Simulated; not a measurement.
# Si6Te: what a guessed cell relaxes into, part 2 of 4

Where does this trial cell of Si6Te go when cell and atoms are let free?

DFT PBE, scalar-relativistic, plane waves, PAW. The steps go on from the part before.

## Step 4: Full relaxation

The end of the coarse run is made exact in the group found at a tolerance of 0.06 Å and reduced to its primitive cell.

input.yaml

```yaml
crystal:
  lattice:
    - [5.754003091, 0.0, 0.0]
    - [0.0, 5.754003091, 0.0]
    - [0.0, 0.0, 5.754003091]
  atoms:
    - { symbol: Si, position: [0.7971792047, 0.5, 0.5] }
    - { symbol: Si, position: [0.2028207953, 0.5, 0.5] }
    - { symbol: Si, position: [0.5, 0.5, 0.7971792047] }
    - { symbol: Si, position: [0.5, 0.5, 0.2028207953] }
    - { symbol: Si, position: [0.5, 0.2028207953, 0.5] }
    - { symbol: Si, position: [0.5, 0.7971792047, 0.5] }
    - { symbol: Te, position: [0.0, 0.0, 0.0] }
basis:
  ecutwfc: 420
kpoints:
  mp_grid: { grid: [8, 8, 8] }
hamiltonian:
  xc: pbe
scf:
  occupations: { method: gaussian, width: 0.1 }
output:
  forces: true
  stress: true
  eigenvalues: true
relax:
  adjacent_minimum: "off"
  f_tol: 0.01
  max_steps: 80
  cell: { stress_tol: 0.05 }
```

Command:

```console
$ dft run input.yaml --threads 1 --pin off --max-ram 2048MiB --backend cpu --events-out ev --progress --plain --runs-dir out
```

What it wrote:

```text
Warning: RAYON_NUM_THREADS=1 ignored (pool sized by the plan → 1); use --threads N
Engine: dft, aarch64-unknown-linux-gnu
Pseudopotentials: kind: paw
Pseudopotential: Si, paw, valence charge 4, recommended cutoff 420 eV (normal), Si.paw
Pseudopotential: Te, paw, valence charge 16, recommended cutoff 420 eV (normal), Te.paw
Functional definition: PBE
  parameter kappa = 0.804
  parameter beta = 0.06672455060314922
  exchange = pbe_x(kappa = kappa, mu = beta*pi^2/3)
  correlation = pbe_c(beta = beta)
Crystal: 7 atoms, lattice volume = 190.507 Å³
Basis set: ecut = 420 eV, 3743 PW (Γ), exchange–correlation on 80×80×80 points (8 copies of the dense FFT grid, shifted against one another)
Bands: 27, of which v1, the nominal top of the filled ones, is band 20 counted from 1 (19 counted from 0)
Symmetry: 48 space group operations
Space group: Pm-3m (ITA 221), of the structure as read, at distance tolerance 5.8e-5 Å
k-points: 35 of 512
Non-local potential: Si, projectors of the file, l = 0: 2, l = 1: 2, l = 2: 2
Non-local potential: Te, projectors of the file, l = 0: 2, l = 1: 2, l = 2: 2, l = 3: 2
PAW form: soft (Blöchl's): semilocal exchange-correlation on the pseudo side does not see the compensation charge
PAW one-centre angular grid: Si, 110 points (default); XC on 64 Gauss nodes
PAW one-centre angular grid: Te, 590 points (default); XC on 64 Gauss nodes
Initial density: superposition of atomic densities (neutral atoms: chi_scale 0, normalization atom), corrected by the library's trained network
Initial wavefunctions: pseudopotential atomic-orbital guess
Functional: x = pbe(κ = 0.804, μ = 0.2195149727645171), c = pbe(β = 0.06672455060314922)
SCF iter   1: F=—  HF=-10788.675493 eV  |F-HF|=—  |Δ(HF+E_count)|=         —  Δρ=3.84e-3  dr2=8.69e-2  ethr=1.77e-3  ⟨swp⟩=8.2  Hψ=5227  notcnv=0
preconditioner: auto → Kerker (q_TF=auto, 2.103 Å⁻¹)  [metal: Δε(μ)=0.022 eV  Ē_g=6.849 eV  σ=0.100 eV  W_gap=0.12  n_scr=26 (ndim 8)  ℏωp=14.7 eV  f_vac=0.003  D(μ)=7.46/eV (n_scr^D=56)]
SCF iter   2: F=—  HF=-10788.673794 eV  |F-HF|=—  |Δ(HF+E_count)|=   1.70e-3  Δρ=2.02e-3  dr2=2.16e-2  ethr=2.17e-4  ⟨swp⟩=1.0  Hψ=1230  notcnv=0
SCF iter   3: F=—  HF=-10788.674874 eV  |F-HF|=—  |Δ(HF+E_count)|=   1.08e-3  Δρ=4.11e-4  dr2=7.08e-4  ethr=5.40e-5  ⟨swp⟩=1.3  Hψ=919  notcnv=0
SCF iter   4: F=—  HF=-10788.675066 eV  |F-HF|=—  |Δ(HF+E_count)|=   1.92e-4  Δρ=1.67e-4  dr2=8.12e-5  ethr=1.77e-6  ⟨swp⟩=2.6  Hψ=1530  notcnv=0
SCF iter   5: F=—  HF=-10788.675190 eV  |F-HF|=—  |Δ(HF+E_count)|=   1.24e-4  Δρ=4.35e-5  dr2=1.30e-5  ethr=2.03e-7  ⟨swp⟩=2.9  Hψ=1653  notcnv=0
SCF iter   6: F=—  HF=-10788.675192 eV  |F-HF|=—  |Δ(HF+E_count)|=   2.56e-6  Δρ=1.67e-5  dr2=1.88e-6  ethr=3.25e-8  ⟨swp⟩=2.3  Hψ=1256  notcnv=0
SCF iter   7: F=—  HF=-10788.675192 eV  |F-HF|=—  |Δ(HF+E_count)|=   3.82e-7  Δρ=5.24e-6  dr2=1.41e-7  ethr=4.69e-9  ⟨swp⟩=3.0  Hψ=1712  notcnv=0
SCF iter   8: F=-10788.675193 eV  HF=-10788.675193 eV  |F-HF|=9.97e-9  |Δ(HF+E_count)|=   8.18e-8  Δρ=1.51e-6  dr2=8.55e-9  ethr=2.50e-10  ⟨swp⟩=10.3  Hψ=4025  notcnv=0
SCF 1 converged in 8 iterations: F = -10788.675193 eV  dr2 = 8.55e-9
relax step   1: F+E_penalty+E_count = -10788.67519254 eV  Δ(F+E_penalty+E_count) = +0.000e0 eV  max|allowed force component| = 3.491e-1 eV/Å  Δτ_max = 0.0000 Å  P = +2.058 GPa  Ω = 190.507 Å³  (8 SCF iters, dr2 threshold 1.00e-7 eV, accepted)
Crystal: 7 atoms, lattice volume = 195.708 Å³
Basis set: ecut = 420 eV, 3887 PW (Γ), exchange–correlation on 80×80×80 points (8 copies of the dense FFT grid, shifted against one another)
Initial density: handed on by an earlier stage of this run
Initial wavefunctions: those handed on with the density
iter 1 solved again at ethr=1.85e-4 eV; its pass at ethr=3.10e-3 eV (dr2=7.40e-2 eV) is discarded
SCF iter   1: F=—  HF=-10788.753909 eV  |F-HF|=—  |Δ(HF+E_count)|=         —  Δρ=2.70e-3  dr2=7.42e-2  ethr=1.85e-4  ⟨swp⟩=1.2  Hψ=5236  notcnv=0
preconditioner: auto → Kerker (q_TF=auto, 2.094 Å⁻¹)  [metal: Δε(μ)=0.006 eV  Ē_g=6.795 eV  σ=0.100 eV  W_gap=0.03  n_scr=26 (ndim 8)  ℏωp=14.5 eV  f_vac=0.000  D(μ)=5.91/eV (n_scr^D=32)]
SCF iter   2: F=—  HF=-10788.747824 eV  |F-HF|=—  |Δ(HF+E_count)|=   6.09e-3  Δρ=1.29e-3  dr2=1.46e-2  ethr=1.85e-4  ⟨swp⟩=1.0  Hψ=945  notcnv=0
SCF iter   3: F=—  HF=-10788.746320 eV  |F-HF|=—  |Δ(HF+E_count)|=   1.50e-3  Δρ=2.68e-4  dr2=1.85e-4  ethr=3.65e-5  ⟨swp⟩=1.0  Hψ=945  notcnv=0
SCF iter   4: F=—  HF=-10788.746466 eV  |F-HF|=—  |Δ(HF+E_count)|=   1.46e-4  Δρ=6.47e-5  dr2=1.96e-5  ethr=4.63e-7  ⟨swp⟩=2.1  Hψ=1406  notcnv=0
SCF iter   5: F=—  HF=-10788.746469 eV  |F-HF|=—  |Δ(HF+E_count)|=   3.82e-6  Δρ=2.96e-5  dr2=3.82e-6  ethr=4.90e-8  ⟨swp⟩=2.0  Hψ=1631  notcnv=0
SCF iter   6: F=-10788.746473 eV  HF=-10788.746473 eV  |F-HF|=2.24e-7  |Δ(HF+E_count)|=   3.18e-6  Δρ=8.61e-6  dr2=3.03e-7  ethr=1.75e-9  ⟨swp⟩=4.5  Hψ=4384  notcnv=0
SCF 2 converged in 6 iterations: F = -10788.746473 eV  dr2 = 3.03e-7
relax step   2: F+E_penalty+E_count = -10788.74647275 eV  Δ(F+E_penalty+E_count) = -7.128e-2 eV  max|allowed force component| = 2.703e-1 eV/Å  Δτ_max = 0.0106 Å  P = +1.149 GPa  Ω = 195.708 Å³  energy of the carried Pulay correction = -5.110e-4 eV  (6 SCF iters, dr2 threshold 7.00e-7 eV, accepted)
Crystal: 7 atoms, lattice volume = 203.674 Å³
Basis set: ecut = 420 eV, 3911 PW (Γ), exchange–correlation on 80×80×80 points (8 copies of the dense FFT grid, shifted against one another)
iter 1 solved again at ethr=4.59e-4 eV; its pass at ethr=3.10e-3 eV (dr2=1.84e-1 eV) is discarded
SCF iter   1: F=—  HF=-10788.807866 eV  |F-HF|=—  |Δ(HF+E_count)|=         —  Δρ=4.31e-3  dr2=1.84e-1  ethr=4.59e-4  ⟨swp⟩=1.1  Hψ=5337  notcnv=0
preconditioner: auto → Kerker (q_TF=auto, 2.080 Å⁻¹)  [metal: Δε(μ)=0.010 eV  Ē_g=6.753 eV  σ=0.100 eV  W_gap=0.06  n_scr=26 (ndim 8)  ℏωp=14.3 eV  f_vac=0.006  D(μ)=4.96/eV (n_scr^D=26)]
SCF iter   2: F=—  HF=-10788.785120 eV  |F-HF|=—  |Δ(HF+E_count)|=   2.27e-2  Δρ=1.37e-3  dr2=5.10e-3  ethr=4.59e-4  ⟨swp⟩=1.4  Hψ=959  notcnv=0
SCF iter   3: F=—  HF=-10788.784163 eV  |F-HF|=—  |Δ(HF+E_count)|=   9.57e-4  Δρ=8.26e-4  dr2=1.88e-3  ethr=1.27e-5  ⟨swp⟩=2.0  Hψ=1090  notcnv=0
SCF iter   4: F=—  HF=-10788.783853 eV  |F-HF|=—  |Δ(HF+E_count)|=   3.10e-4  Δρ=2.07e-4  dr2=2.36e-4  ethr=4.71e-6  ⟨swp⟩=2.3  Hψ=1436  notcnv=0
SCF iter   5: F=—  HF=-10788.783897 eV  |F-HF|=—  |Δ(HF+E_count)|=   4.32e-5  Δρ=7.90e-5  dr2=3.76e-5  ethr=5.90e-7  ⟨swp⟩=2.1  Hψ=1406  notcnv=0
SCF iter   6: F=—  HF=-10788.783917 eV  |F-HF|=—  |Δ(HF+E_count)|=   2.06e-5  Δρ=2.59e-5  dr2=3.68e-6  ethr=9.39e-8  ⟨swp⟩=2.4  Hψ=1422  notcnv=0
SCF iter   7: F=-10788.783921 eV  HF=-10788.783921 eV  |F-HF|=2.91e-7  |Δ(HF+E_count)|=   3.84e-6  Δρ=8.10e-6  dr2=3.31e-7  ethr=1.75e-9  ⟨swp⟩=7.4  Hψ=4448  notcnv=0
SCF 3 converged in 7 iterations: F = -10788.783921 eV  dr2 = 3.31e-7
relax step   3: F+E_penalty+E_count = -10788.78392135 eV  Δ(F+E_penalty+E_count) = -3.745e-2 eV  max|allowed force component| = 2.150e-1 eV/Å  Δτ_max = 0.0266 Å  P = +0.174 GPa  Ω = 203.674 Å³  energy of the carried Pulay correction = -1.268e-3 eV  (7 SCF iters, dr2 threshold 7.00e-7 eV, accepted)
Crystal: 7 atoms, lattice volume = 203.362 Å³
iter 1 solved again at ethr=1.37e-5 eV; its pass at ethr=3.10e-3 eV (dr2=5.46e-3 eV) is discarded
SCF iter   1: F=—  HF=-10788.789833 eV  |F-HF|=—  |Δ(HF+E_count)|=         —  Δρ=9.31e-4  dr2=5.92e-3  ethr=1.37e-5  ⟨swp⟩=2.4  Hψ=4679  notcnv=0
preconditioner: auto → Kerker (q_TF=auto, 2.081 Å⁻¹)  [metal: Δε(μ)=0.001 eV  Ē_g=6.709 eV  σ=0.100 eV  W_gap=0.01  n_scr=26 (ndim 8)  ℏωp=14.3 eV  f_vac=0.004  D(μ)=6.10/eV (n_scr^D=32)]
SCF iter   2: F=—  HF=-10788.788940 eV  |F-HF|=—  |Δ(HF+E_count)|=   8.93e-4  Δρ=4.48e-4  dr2=1.19e-3  ethr=1.37e-5  ⟨swp⟩=1.0  Hψ=945  notcnv=0
SCF iter   3: F=—  HF=-10788.788715 eV  |F-HF|=—  |Δ(HF+E_count)|=   2.24e-4  Δρ=5.70e-5  dr2=4.60e-6  ethr=2.97e-6  ⟨swp⟩=2.1  Hψ=1242  notcnv=0
SCF iter   4: F=—  HF=-10788.788793 eV  |F-HF|=—  |Δ(HF+E_count)|=   7.80e-5  Δρ=1.95e-5  dr2=5.47e-7  ethr=1.15e-8  ⟨swp⟩=2.6  Hψ=1640  notcnv=0
iter 5 did not close the SCF: its close was put off for the readings that it lacked (scf_convergence_deferred on its scf_iter line)
SCF iter   5: F=-10788.788794 eV  HF=-10788.788794 eV  |F-HF|=7.74e-9  |Δ(HF+E_count)|=   4.92e-7  Δρ=3.74e-6  dr2=5.46e-8  ethr=1.37e-9  ⟨swp⟩=2.2  Hψ=1643  notcnv=0
SCF iter   6: F=-10788.788794 eV  HF=-10788.788794 eV  |F-HF|=6.65e-9  |Δ(HF+E_count)|=   1.30e-8  Δρ=1.61e-6  dr2=7.56e-9  ethr=1.37e-10  ⟨swp⟩=2.5  Hψ=3211  notcnv=0
SCF 4 converged in 6 iterations: F = -10788.788794 eV  dr2 = 7.56e-9
relax step   4: F+E_penalty+E_count = -10788.78879388 eV  Δ(F+E_penalty+E_count) = -4.873e-3 eV  max|allowed force component| = 1.545e-2 eV/Å  Δτ_max = 0.0083 Å  P = -0.015 GPa  Ω = 203.362 Å³  energy of the carried Pulay correction = -1.238e-3 eV  (6 SCF iters, dr2 threshold 7.00e-7 eV, accepted)
Crystal: 7 atoms, lattice volume = 203.371 Å³
iter 1 solved again at ethr=5.12e-8 eV; its pass at ethr=3.10e-3 eV (dr2=2.05e-5 eV) is discarded
SCF iter   1: F=—  HF=-10788.788751 eV  |F-HF|=—  |Δ(HF+E_count)|=         —  Δρ=6.01e-5  dr2=2.26e-5  ethr=5.12e-8  ⟨swp⟩=2.2  Hψ=4563  notcnv=0
preconditioner: auto → Kerker (q_TF=auto, 2.081 Å⁻¹)  [metal: Δε(μ)=0.010 eV  Ē_g=6.714 eV  σ=0.100 eV  W_gap=0.05  n_scr=26 (ndim 8)  ℏωp=14.3 eV  f_vac=0.004  D(μ)=5.90/eV (n_scr^D=32)]
SCF iter   2: F=—  HF=-10788.788821 eV  |F-HF|=—  |Δ(HF+E_count)|=   7.00e-5  Δρ=2.96e-5  dr2=4.95e-6  ethr=5.12e-8  ⟨swp⟩=1.0  Hψ=945  notcnv=0
SCF iter   3: F=—  HF=-10788.788819 eV  |F-HF|=—  |Δ(HF+E_count)|=   1.99e-6  Δρ=3.93e-6  dr2=3.32e-8  ethr=1.24e-8  ⟨swp⟩=2.1  Hψ=1252  notcnv=0
iter 4 did not close the SCF: its close was put off for the readings that it lacked (scf_convergence_deferred on its scf_iter line)
SCF iter   4: F=-10788.788819 eV  HF=-10788.788819 eV  |F-HF|=1.03e-9  |Δ(HF+E_count)|=   2.01e-8  Δρ=1.34e-6  dr2=3.23e-9  ethr=8.29e-11  ⟨swp⟩=2.1  Hψ=1497  notcnv=0
iter 5 did not close the SCF: its close was put off for the readings that it lacked (scf_convergence_deferred on its scf_iter line)
SCF iter   5: F=-10788.788819 eV  HF=-10788.788819 eV  |F-HF|=1.42e-10  |Δ(HF+E_count)|=   1.33e-9  Δρ=3.39e-7  dr2=6.73e-10  ethr=8.07e-12  ⟨swp⟩=2.3  Hψ=1635  notcnv=0
SCF iter   6: F=-10788.788819 eV  HF=-10788.788819 eV  |F-HF|=6.37e-11  |Δ(HF+E_count)|=  8.19e-11  Δρ=1.33e-7  dr2=8.53e-11  ethr=1.68e-12  ⟨swp⟩=1.9  Hψ=2926  notcnv=0
SCF 5 converged in 6 iterations: F = -10788.788819 eV  dr2 = 8.53e-11
relax step   5: F+E_penalty+E_count = -10788.78881943 eV  Δ(F+E_penalty+E_count) = -2.555e-5 eV  max|allowed force component| = 6.613e-4 eV/Å  Δτ_max = 0.0005 Å  P = -0.001 GPa  Ω = 203.371 Å³  energy of the carried Pulay correction = -1.239e-3 eV  (6 SCF iters, dr2 threshold 1.49e-8 eV, accepted)
Initial wavefunctions: pseudopotential atomic-orbital guess (no wavefunctions were taken with the density)
iter 1 solved again at ethr=2.12e-6 eV; its pass at ethr=3.10e-3 eV (dr2=8.49e-4 eV) is discarded
SCF iter   1: F=—  HF=-10788.788905 eV  |F-HF|=—  |Δ(HF+E_count)|=         —  Δρ=1.53e-4  dr2=1.36e-6  ethr=2.12e-6  ⟨swp⟩=2.8  Hψ=7163  notcnv=0
eigensolver tolerance schedule: the retry pair's looser diagonalisation over-reported the residual by 621.55 of it (diagonalisation noise at 0.74 of the residual, at the tolerance the schedule requests for it); recorded, not acted on — ethr = c·dr2/N_el stays at c = 1.0e-1
preconditioner: auto → Kerker (q_TF=auto, 2.081 Å⁻¹)  [metal: Δε(μ)=0.010 eV  Ē_g=6.713 eV  σ=0.100 eV  W_gap=0.06  n_scr=26 (ndim 8)  ℏωp=14.3 eV  f_vac=0.004  D(μ)=5.91/eV (n_scr^D=32)]
SCF iter   2: F=—  HF=-10788.790083 eV  |F-HF|=—  |Δ(HF+E_count)|=   1.18e-3  Δρ=7.73e-5  dr2=3.31e-7  ethr=3.41e-9  ⟨swp⟩=3.0  Hψ=1869  notcnv=0
SCF iter   3: F=—  HF=-10788.790489 eV  |F-HF|=—  |Δ(HF+E_count)|=   4.05e-4  Δρ=8.82e-6  dr2=2.27e-8  ethr=8.27e-10  ⟨swp⟩=2.3  Hψ=1633  notcnv=0
SCF iter   4: F=—  HF=-10788.790494 eV  |F-HF|=—  |Δ(HF+E_count)|=   4.95e-6  Δρ=5.07e-7  dr2=6.35e-10  ethr=5.67e-11  ⟨swp⟩=2.1  Hψ=1457  notcnv=0
SCF iter   5: F=—  HF=-10788.790494 eV  |F-HF|=—  |Δ(HF+E_count)|=   1.01e-9  Δρ=2.15e-7  dr2=1.97e-10  ethr=1.59e-12  ⟨swp⟩=2.7  Hψ=1606  notcnv=0
SCF iter   6: F=-10788.790494 eV  HF=-10788.790494 eV  |F-HF|=1.82e-12  |Δ(HF+E_count)|=  2.40e-10  Δρ=6.36e-8  dr2=2.30e-11  ethr=1.00e-12  ⟨swp⟩=7.5  Hψ=4044  notcnv=0
SCF 6 converged in 6 iterations: F = -10788.790494 eV  dr2 = 2.30e-11
relax step   6: F+E_penalty+E_count = -10788.79049366 eV  Δ(F+E_penalty+E_count) = -1.674e-3 eV  max|allowed force component| = 1.005e-3 eV/Å  Δτ_max = 0.0000 Å  P = +0.010 GPa  Ω = 203.371 Å³  stress off target by 9.75e-3 GPa  SCF on the basis re-selected at this cell (its energy is not comparable with the rows above)  (6 SCF iters)
basis re-selected at this cell: Δ(F+E_penalty+E_count) = -1.674e-3 eV, ΔP = +0.011 GPa vs the last step (what re-selecting the basis moved, of the pressure what is left beyond the Pulay correction that the steps carried, after the strain that the cell walked since its last selection, with what the two solves' SCF thresholds leave and, on support functions, any second-order correction that the steps lacked; it is no measure of the basis error at this ecutwfc). This SCF's stress stands 9.75e-3 GPa from its target on what of the cell is left free (relax.cell.stress_tol is 5.00e-2 GPa) and its largest allowed force component is 1.00e-3 eV/Å (relax.f_tol is 1.00e-2 eV/Å): within both
SCF converged after 6 iterations
Free energy (F): -10788.790494 eV
Harris-Foulkes:  -10788.790494 eV  (|F-HF|=1.82e-12)
Internal energy: -10788.760966 eV  (E = F + TS)
E sigma→0 (E₀):  -10788.775730 eV
Entropy (-TS):   -0.029527 eV (-4.218 meV/atom)
Fermi energy:    3.956753 eV
--- Per-component energies (eV) ---
  E_band       = -345.796526
  E_kinetic    = 413.294795
  E_local      = -2118.224367  (includes V_loc(G=0)·N_el)
  E_nonlocal   = -153.474599
  E_hartree    = 1141.289819
  E_xc         = -450.672910
  E_vxc        = -377.558235  (∫ρ·V_xc dr)
  E_paw        = -7736.254040  (= ΣΔE_a)
  E_vpaw       = -392.413624  (= ΣTr[D̂ρ^β])
  E_aug_tail   = -0.000116  (compensation charges beyond the density's cutoff)
  E_ewald      = -1884.719548
  E_smearing   = -0.029527  (= −TS)
  E_closure    = -0.000000  (closes the sum)
  Σ components = -10788.790494   (vs F -10788.790494, Δ=0.00e0)
--- Forces (eV/Å), atoms counted from 1 ---
  atom   1  Si    -0.00100471    -0.00000000     0.00000000
  atom   2  Si     0.00100471     0.00000000    -0.00000000
  atom   3  Si    -0.00000000    -0.00000000    -0.00100471
  atom   4  Si     0.00000000     0.00000000     0.00100471
  atom   5  Si    -0.00000000     0.00100471    -0.00000000
  atom   6  Si     0.00000000    -0.00100471     0.00000000
  atom   7  Te    -0.00000000    -0.00000000     0.00000000
  max |Σ_I F_I| component: 3.66e-17 eV/Å
--- Stress (GPa, compression-positive) ---
        0.009753       0.000000       0.000000
        0.000000       0.009753      -0.000000
        0.000000      -0.000000       0.009753
  P = ⅓ Tr σ = 0.0098 GPa (0.098 kbar)
--- Band table (eV; the first three rows and the last of 35) ---
  k-point 0: bands = ["-31.3981", "-31.3981", "-31.3981", "-31.3977", "-31.3977", "-9.1698", "-5.1378", "-3.9249", "-3.9249", "-3.9249", "-3.2828", "-3.2828", "-1.8232", "1.5347", "1.5347", "1.5347", "3.3872", "3.3872", "3.3872", "4.0913", "4.0913", "4.0913", "6.0395", "6.0395", "6.0395", "7.3585", "7.3585"]
  k-point 1: bands = ["-31.3981", "-31.3981", "-31.3981", "-31.3977", "-31.3977", "-9.1488", "-5.1610", "-4.3459", "-3.9151", "-3.9151", "-3.2800", "-2.8426", "-1.6895", "1.3738", "1.3738", "1.5392", "3.4256", "3.4959", "3.4959", "4.0256", "4.2421", "4.2421", "5.5295", "6.0438", "6.0438", "6.7279", "7.4604"]
  k-point 2: bands = ["-31.3981", "-31.3981", "-31.3981", "-31.3977", "-31.3977", "-9.0958", "-5.2915", "-4.7466", "-3.8911", "-3.8911", "-3.2732", "-2.5043", "-1.1047", "1.0671", "1.0671", "1.5502", "3.5313", "3.6889", "3.6889", "3.8808", "4.3877", "4.5166", "4.5166", "5.9858", "6.2236", "6.2236", "7.6818"]
  k-point 34: bands = ["-31.3981", "-31.3981", "-31.3981", "-31.3976", "-31.3976", "-8.6784", "-5.3550", "-5.3550", "-5.3550", "-5.0931", "0.0534", "0.0534", "0.0534", "0.5682", "0.5682", "0.5682", "2.1760", "2.1760", "3.3366", "4.0541", "4.0541", "4.0541", "6.5922", "6.5922", "6.5922", "6.6970", "6.6970"]
--- Relaxed structure (5 steps of the walk, 5 accepted, 1 SCFs on fresh bases) ---
  F+E_penalty+E_count = -10788.79049366 eV   max|allowed force component| = 1.005e-3 eV/Å   (the final SCF, on the basis selected at the relaxed cell)
  cell:  # Å, volume = 203.3710 Å³
    - [5.880709231329951, -6.66050772433919e-34, 7.703719777548942e-34]
    - [7.462978534500538e-34, 5.880709231329951, 4.49383653690355e-34]
    - [1.925929944387236e-34, 4.49383653690355e-34, 5.880709231329951]
  atoms:
    - { symbol: Si, position: [0.7920552930486, 0.49999999999999994, 0.49999999999999994] }
    - { symbol: Si, position: [0.20794470695139997, 0.49999999999999994, 0.49999999999999994] }
    - { symbol: Si, position: [0.49999999999999994, 0.49999999999999994, 0.7920552930486] }
    - { symbol: Si, position: [0.49999999999999994, 0.49999999999999994, 0.20794470695139997] }
    - { symbol: Si, position: [0.49999999999999994, 0.20794470695139997, 0.49999999999999994] }
    - { symbol: Si, position: [0.49999999999999994, 0.7920552930486, 0.49999999999999994] }
    - { symbol: Te, position: [-5.518181785655425e-19, -3.7954323501337287e-19, 9.421285975509253e-20] }
```

Run time: 66 s. Hardware: 1 thread of Arm Neoverse V2, shared host; peak memory 0.48 GiB.

Step by step:

```
step  E - E(step 1) (eV/cell)  largest force component (eV/Å)  pressure (GPa)  volume (Å³)
   1                   0.0000                          0.3491            2.06       190.51
   2                  -0.0713                          0.2703            1.15       195.71
   3                  -0.1087                          0.2150            0.17       203.67
   4                  -0.1136                          0.0155           -0.01       203.36
   5                  -0.1136                          0.0007            0.00       203.37
   6                  -0.1153                          0.0010            0.01       203.37
```

Step 1 is the start. Step 6 repeats the geometry before it on a plane-wave basis chosen anew for that cell, so its energy need not be comparable with the rows above.

|  | before | after | change |
| --- | --- | --- | --- |
| a (Å) | 5.754 | 5.881 | +2.2 % |
| b (Å) | 5.754 | 5.881 | +2.2 % |
| c (Å) | 5.754 | 5.881 | +2.2 % |
| volume (Å³/atom) | 27.22 | 29.05 | +6.8 % |
| shortest distance (Å) | 2.334 | 2.429 | +4.1 % |
| space group (0.01 Å) | Pm-3m | Pm-3m | same |

Forces and stress were held to the start's 48 operations: a distortion of lower symmetry was not tested.

(Part 2 of 4 ends here.)
